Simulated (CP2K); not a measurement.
# SnH3I (SnIH3): AM1

Aim: the vertical electron affinity of SnH3I (SnIH3) at AM1, from 2 runs. 

Program for the calculation: CP2K 2026.2.

1 further run of the same task is left out (set aside as unsound or not needed).

## (1) The structure to begin with

SnH3I has 5 atoms, charge 0, and is taken as a singlet. As SMILES, `[H][Sn]([H])([H])[I]`. The shape comes from GFN2-xTB, which is rough for such elements, and wasn't checked as a minimum.

Bond lengths: Sn1–I2 2.653 Å, Sn1–H3 1.670 Å, Sn1–H4 1.670 Å, Sn1–H5 1.670 Å. Angles: I2–Sn1–H3 107.2°, I2–Sn1–H4 107.2°, I2–Sn1–H5 107.2°, H3–Sn1–H4 111.6°, H3–Sn1–H5 111.7°, H4–Sn1–H5 111.6°.

## (2) Energy and gradient at AM1

The input, job.inp:

```
&GLOBAL
  PROJECT job
  RUN_TYPE ENERGY_FORCE
  PRINT_LEVEL MEDIUM
&END GLOBAL
&FORCE_EVAL
  METHOD QS
  &DFT
    CHARGE 0
    MULTIPLICITY 1
    &QS
      METHOD AM1
      EPS_DEFAULT 1.0E-10
      &SE
        &COULOMB
          CUTOFF [angstrom] 50
          RC_RANGE [angstrom] 0
        &END COULOMB
        &EXCHANGE
          CUTOFF [angstrom] 50
          RC_RANGE [angstrom] 0
        &END EXCHANGE
      &END SE
    &END QS
    &POISSON
      PERIODIC NONE
      POISSON_SOLVER ANALYTIC
    &END POISSON
    &SCF
      SCF_GUESS ATOMIC
      EPS_SCF 1.0E-07
      MAX_SCF 80
      ADDED_MOS 8
      &DIAGONALIZATION
        ALGORITHM STANDARD
      &END DIAGONALIZATION
      &MIXING
        METHOD DIRECT_P_MIXING
        ALPHA 0.4
      &END MIXING
    &END SCF
    &PRINT
      &MOMENTS
        PERIODIC F
        REFERENCE COM
        MAX_MOMENT 1
      &END MOMENTS
      &MO ON
        ENERGIES T
        OCCUPATION_NUMBERS T
        NDIGITS 6
        &EACH
          QS_SCF 0
        &END EACH
        ADD_LAST NUMERIC
      &END MO
      &HIRSHFELD OFF
      &END HIRSHFELD
    &END PRINT
  &END DFT
  &SUBSYS
    &CELL
      ABC [angstrom] 18.4 18.8 19.2
      PERIODIC NONE
    &END CELL
    &COORD
      UNIT bohr
      Sn    -0.0020220     0.0035716    -0.4422715
      I      0.0238861    -0.0425566     4.5705105
      H      3.0067054     0.0223177    -1.3918967
      H     -1.5215886     2.6179888    -1.3430662
      H     -1.5069621    -2.6013214    -1.3932762
    &END COORD
    &TOPOLOGY
      &CENTER_COORDINATES
      &END CENTER_COORDINATES
    &END TOPOLOGY
  &END SUBSYS
  &PRINT
    &FORCES ON
    &END FORCES
  &END PRINT
&END FORCE_EVAL
```

Command:

```sh
$ OMP_NUM_THREADS=1 cp2k.psmp -i job.inp > job.out 2>&1
```

Log:

```text
CP2K| version string:                                       CP2K version 2026.2
 CP2K| Input file name                                                   job.inp

 GLOBAL| Basis set file name                                           BASIS_SET
 GLOBAL| Potential file name                                           POTENTIAL
 GLOBAL| Coordinate file name                                      __STD_INPUT__
 GLOBAL| Method name                                                        CP2K
 GLOBAL| Project name                                                        job
 GLOBAL| Run type                                                   ENERGY_FORCE
 GLOBAL| FFT library                                                       FFTW3
 GLOBAL| Diagonalization library                                       ScaLAPACK
 GLOBAL| Global print level                                               MEDIUM
 GLOBAL| Total number of message passing processes                             1
 GLOBAL| Number of threads for this process                                    1
 GLOBAL| CPU model name                                                  UNKNOWN

 CELL| Volume [angstrom^3]:                                          6641.664000
 CELL| Vector a [angstrom]:      18.400     0.000     0.000   |a| =    18.400000
 CELL| Vector b [angstrom]:       0.000    18.800     0.000   |b| =    18.800000
 CELL| Vector c [angstrom]:       0.000     0.000    19.200   |c| =    19.200000
 CELL| Angle (b,c), alpha [degree]:                                    90.000000
 CELL| Angle (a,c), beta  [degree]:                                    90.000000
 CELL| Angle (a,b), gamma [degree]:                                    90.000000
 CELL| Numerically orthorhombic:                                             YES
 CELL| Periodicity                                                          NONE

 GENERATE|  Preliminary Number of Bonds generated:                             0
 GENERATE|  Achieved consistency in connectivity generation.

                                   2008 - 2015

 SEMIEMPIRICAL|                             Coulomb Integral cutoff/taper values
 SEMIEMPIRICAL| Cutoff [a.u.]                                             94.486
 SEMIEMPIRICAL| Taper  [a.u.]                                             94.486
 SEMIEMPIRICAL| Range  [a.u.]                                              0.000

 SEMIEMPIRICAL|                            Exchange Integral cutoff/taper values
 SEMIEMPIRICAL| Cutoff [a.u.]                                             94.486
 SEMIEMPIRICAL| Taper  [a.u.]                                             94.486
 SEMIEMPIRICAL| Range  [a.u.]                                              0.000

 *** WARNING in qs_environment.F:2210 :: More added MOs requested than     ***
 *** available. The full set of unoccupied MOs will be used. Use           ***
 *** 'ADDED_MOS -1' to always use all available MOs and to get rid of this ***
 *** warning.                                                              ***

 ATOMIC KIND INFORMATION

  1. Atomic kind: Sn                                    Number of atoms:       1

     Orbital Basis Set                                                Tin_STO-6G

       Number of orbital shell sets:                                           2
       Number of orbital shells:                                               2
       Number of primitive Cartesian functions:                               12
       Number of Cartesian basis functions:                                    4
       Number of spherical basis functions:                                    4
       Norm type:                                                              2

     AE Potential information for                                            Tin
       Gaussian exponent of the core charge distribution:               1.005986
       Electronic configuration (s p d ...):                       2   2   0   0

  2. Atomic kind: I                                     Number of atoms:       1

     Orbital Basis Set                                             Iodine_STO-6G

       Number of orbital shell sets:                                           2
       Number of orbital shells:                                               2
       Number of primitive Cartesian functions:                               12
       Number of Cartesian basis functions:                                    4
       Number of spherical basis functions:                                    4
       Norm type:                                                              2

     AE Potential information for                                         Iodine
       Gaussian exponent of the core charge distribution:               1.130646
       Electronic configuration (s p d ...):                       2   5   0   0

  3. Atomic kind: H                                     Number of atoms:       3

     Orbital Basis Set                                           Hydrogen_STO-6G

       Number of orbital shell sets:                                           1
       Number of orbital shells:                                               1
       Number of primitive Cartesian functions:                                6
       Number of Cartesian basis functions:                                    1
       Number of spherical basis functions:                                    1
       Norm type:                                                              2

     AE Potential information for                                       Hydrogen
       Gaussian exponent of the core charge distribution:              12.500000
       Electronic configuration (s p d ...):                       1   0   0   0

 MOLECULE KIND INFORMATION

 All atoms are their own molecule, skipping detailed information

 TOTAL NUMBERS AND MAXIMUM NUMBERS

  Total number of            - Atomic kinds:                                   3
                             - Atoms:                                          5
                             - Shell sets:                                     7
                             - Shells:                                         7
                             - Primitive Cartesian functions:                 42
                             - Cartesian basis functions:                     11
                             - Spherical basis functions:                     11

  Maximum angular momentum of the orbital basis functions:                     1

 MODULE QUICKSTEP: ATOMIC COORDINATES IN ANGSTROM

   Atom Kind Element         X             Y             Z       Z(eff)     Mass
      1    1 Sn   50      8.805985      9.397480      8.525300   4.0000 118.7100
      2    2 I    53      8.819695      9.373070     11.177950   7.0000 126.9045
      3    3 H     1     10.398135      9.407400      8.022780   1.0000   1.0079
      4    3 H     1      8.001865     10.780970      8.048620   1.0000   1.0079
      5    3 H     1      8.009605      8.019030      8.022050   1.0000   1.0079

 SCF PARAMETERS         Density guess:                                    ATOMIC
                        --------------------------------------------------------
                        max_scf:                                              80
                        max_scf_history:                                       0
                        max_diis:                                              4
                        --------------------------------------------------------
                        eps_scf:                                        1.00E-07
                        eps_scf_history:                                0.00E+00
                        eps_diis:                                       1.00E-01
                        eps_eigval:                                     1.00E-05
                        --------------------------------------------------------
                        level_shift [a.u.]:                             0.000000
                        added MOs                                         4    0
                        --------------------------------------------------------
                        Mixing method:                           DIRECT_P_MIXING
                        --------------------------------------------------------
                        No outer SCF

 PW_GRID| Information for grid number                                          1
 PW_GRID| Cutoff [a.u.]                                                      1.0
 PW_GRID| spherical cutoff:                                                   NO
 PW_GRID|   Bounds   1             -7       7                Points:          15
 PW_GRID|   Bounds   2             -7       7                Points:          15
 PW_GRID|   Bounds   3             -9       8                Points:          18
 PW_GRID| Volume element (a.u.^3)   11.07         Volume (a.u.^3)     44820.1709
 PW_GRID| Grid span                                                    FULLSPACE

 POISSON| Solver                                                        ANALYTIC
 POISSON| Periodicity                                                       NONE

 Extrapolation method: initial_guess

 Number of electrons:                                                         14
 Number of occupied orbitals:                                                  7
 Number of molecular orbitals:                                                11

 Number of orbital functions:                                                 11
 Number of independent orbital functions:                                     11

 SCF WAVEFUNCTION OPTIMIZATION

  Step     Update method      Time    Convergence         Total energy    Change
  ------------------------------------------------------------------------------
     1 P_Mix/Diag. 0.40E+00    0.0     0.78498982       -15.6962104454 -1.57E+01
     2 P_Mix/Diag. 0.40E+00    0.0     0.47018925       -16.2002063435 -5.04E-01
     3 P_Mix/Diag. 0.40E+00    0.0     0.34553790       -16.5850033060 -3.85E-01
     4 P_Mix/Diag. 0.40E+00    0.0     0.24903996       -16.8499182159 -2.65E-01
     5 P_Mix/Diag. 0.40E+00    0.0     0.18100731       -17.0233868263 -1.73E-01
     6 P_Mix/Diag. 0.40E+00    0.0     0.15499391       -17.1338502248 -1.10E-01
     7 P_Mix/Diag. 0.40E+00    0.0     0.12679178       -17.2030305448 -6.92E-02
     8 P_Mix/Diag. 0.40E+00    0.0     0.10096308       -17.2459124098 -4.29E-02
     9 P_Mix/Diag. 0.40E+00    0.0     0.07909241       -17.2723213312 -2.64E-02
    10 DIIS/Diag.  0.50E-02    0.0     0.10552191       -17.2885188303 -1.62E-02
    11 P_Mix/Diag. 0.40E+00    0.0     0.00098079       -17.3139503318 -2.54E-02
    12 DIIS/Diag.  0.45E-04    0.0     0.00066667       -17.3139504887 -1.57E-07
    13 DIIS/Diag.  0.10E-03    0.0     0.00025999       -17.3139508173 -3.29E-07
    14 DIIS/Diag.  0.31E-04    0.0     0.00022955       -17.3139508520 -3.47E-08
    15 DIIS/Diag.  0.85E-04    0.0     0.00018804       -17.3139508180  3.41E-08
    16 DIIS/Diag.  0.13E-03    0.0     0.00057414       -17.3139507666  5.14E-08
    17 DIIS/Diag.  0.26E-05    0.0     0.00001213       -17.3139508610 -9.44E-08
    18 DIIS/Diag.  0.93E-06    0.0     0.00000300       -17.3139508610 -8.63E-11
    19 DIIS/Diag.  0.22E-06    0.0     0.00000028       -17.3139508611 -5.02E-12
    20 DIIS/Diag.  0.12E-06    0.0     0.00000023       -17.3139508611 -1.92E-13
    21 DIIS/Diag.  0.10E-06    0.0     0.00000027       -17.3139508611 -1.78E-14
    22 DIIS/Diag.  0.44E-07    0.0     0.00000011       -17.3139508611 -6.75E-14
    23 DIIS/Diag.  0.46E-07    0.0     0.00000005       -17.3139508611 -7.11E-15

  *** SCF run converged in    23 steps ***

  Core-core repulsion energy [eV]:                            322.90603117197230
  Core Hamiltonian energy [eV]:                              -757.26067647308480
  Two-electron integral energy [eV]:                          -73.56383530518787
  Electronic energy [eV]:                                    -794.04259412567876

  Total energy [eV]:                                         -471.13656295370646

  Atomic reference energy [eV]:                               472.75779937844914
  Heat of formation [kcal/mol]:                                37.38660308172977

 MO| EIGENVALUES AND OCCUPATION NUMBERS
 MO|
 MO|  Index      Eigenvalue [a.u.]        Eigenvalue [eV]             Occupation
 MO|      1              -1.075942             -29.277880               2.000000
 MO|      2              -0.576356             -15.683433               2.000000
 MO|      3              -0.466130             -12.684029               2.000000
 MO|      4              -0.466068             -12.682344               2.000000
 MO|      5              -0.421118             -11.459192               2.000000
 MO|      6              -0.377010             -10.258962               2.000000
 MO|      7              -0.377003             -10.258776               2.000000
 MO|      8              -0.056603              -1.540252               0.000000
 MO|      9               0.007653               0.208239               0.000000
 MO|     10               0.049619               1.350190               0.000000
 MO|     11               0.049659               1.351300               0.000000
 MO| Sum:                                                              14.000000
 MO| E(Fermi):           -0.377003 a.u.        -10.258776 eV
 MO| Band gap:            0.320400 a.u.          8.718523 eV

 POPULATION ANALYSIS

  # Atom   Element   Kind        Atomic population                    Net charge
       1      Sn        1                 3.459479                      0.540521
       2      I         2                 7.176530                     -0.176530
       3      H         3                 1.121304                     -0.121304
       4      H         3                 1.121390                     -0.121390
       5      H         3                 1.121297                     -0.121297
 # Total charge                          14.000000                      0.000000

 SE_DIPOLE| Dipole type                                             non-periodic
 SE_DIPOLE| Moment [a.u.]           0.00426022      -0.00752114       0.87624679
 SE_DIPOLE| Moment [Debye]          0.01082839      -0.01911683       2.22719697
 SE_DIPOLE| Derivative [a.u.]       0.00000000       0.00000000       0.00000000

 ENERGY| Total FORCE_EVAL ( QS ) energy [hartree]            -17.313950861054472

 FORCES| Atomic forces [hartree/bohr]
 FORCES|   Atom     x               y               z               |f|
 FORCES|      1 -7.21560685E-06  9.47540014E-06  4.26538195E-03   4.26539858E-03
 FORCES|      2 -5.94095907E-05  1.01377418E-04 -1.20537999E-02   1.20543726E-02
 FORCES|      3 -1.12984802E-02 -7.58469006E-05  2.65400551E-03   1.16062549E-02
 FORCES|      4  5.70661816E-03 -9.81502188E-03  2.46957386E-03   1.16189044E-02
 FORCES|      5  5.65848721E-03  9.78001596E-03  2.66483857E-03   1.16089859E-02
 FORCES| Sum    -1.04083409E-16 -1.11022302E-16  8.32667268E-17
 FORCES| Total atomic force                                       1.73472348E-16

 MEMORY| Estimated peak process memory [MiB]                                 138

 -------------------------------------------------------------------------------
 ----                             MULTIGRID INFO                            ----
 -------------------------------------------------------------------------------
 total grid count     :           930              cutoff [a.u.]            1.00

 -------------------------------------------------------------------------------
 -                                                                             -
 -                                T I M I N G                                  -
 -                                                                             -
 -------------------------------------------------------------------------------
 SUBROUTINE                       CALLS  ASD         SELF TIME        TOTAL TIME
                                MAXIMUM       AVERAGE  MAXIMUM  AVERAGE  MAXIMUM
 CP2K                                 1  1.0    0.003    0.003    0.046    0.046
 qs_forces                            1  2.0    0.000    0.000    0.037    0.037
 qs_energies                          1  3.0    0.000    0.000    0.036    0.036
 scf_env_do_scf                       1  4.0    0.000    0.000    0.034    0.034
 scf_env_do_scf_inner_loop           23  5.0    0.001    0.001    0.034    0.034
 qs_scf_new_mos                      23  6.0    0.000    0.000    0.024    0.024
 calculate_dm_sparse                 23  7.0    0.000    0.000    0.016    0.016
 cp_dbcsr_plus_fm_fm_t               23  8.0    0.000    0.000    0.016    0.016
 dbcsr_multiply_generic              23  9.0    0.001    0.001    0.012    0.012
 rebuild_ks_matrix                   24  6.9    0.000    0.000    0.007    0.007
 qs_ks_update_qs_env                 23  6.0    0.000    0.000    0.007    0.007
 build_se_fock_matrix                24  7.9    0.000    0.000    0.007    0.007
 make_m2s                            46 10.0    0.000    0.000    0.006    0.006
 build_fock_matrix_coulomb           24  8.9    0.001    0.001    0.005    0.005
 qs_init_subsys                       1  2.0    0.001    0.001    0.004    0.004
 -------------------------------------------------------------------------------

 -------------------------------------------------------------------------------
```

Run time: 0.4 s. Hardware: 1 thread of Arm Neoverse N1, shared host; peak memory 0.14 GiB.

(Continued in part 2 of 2.)
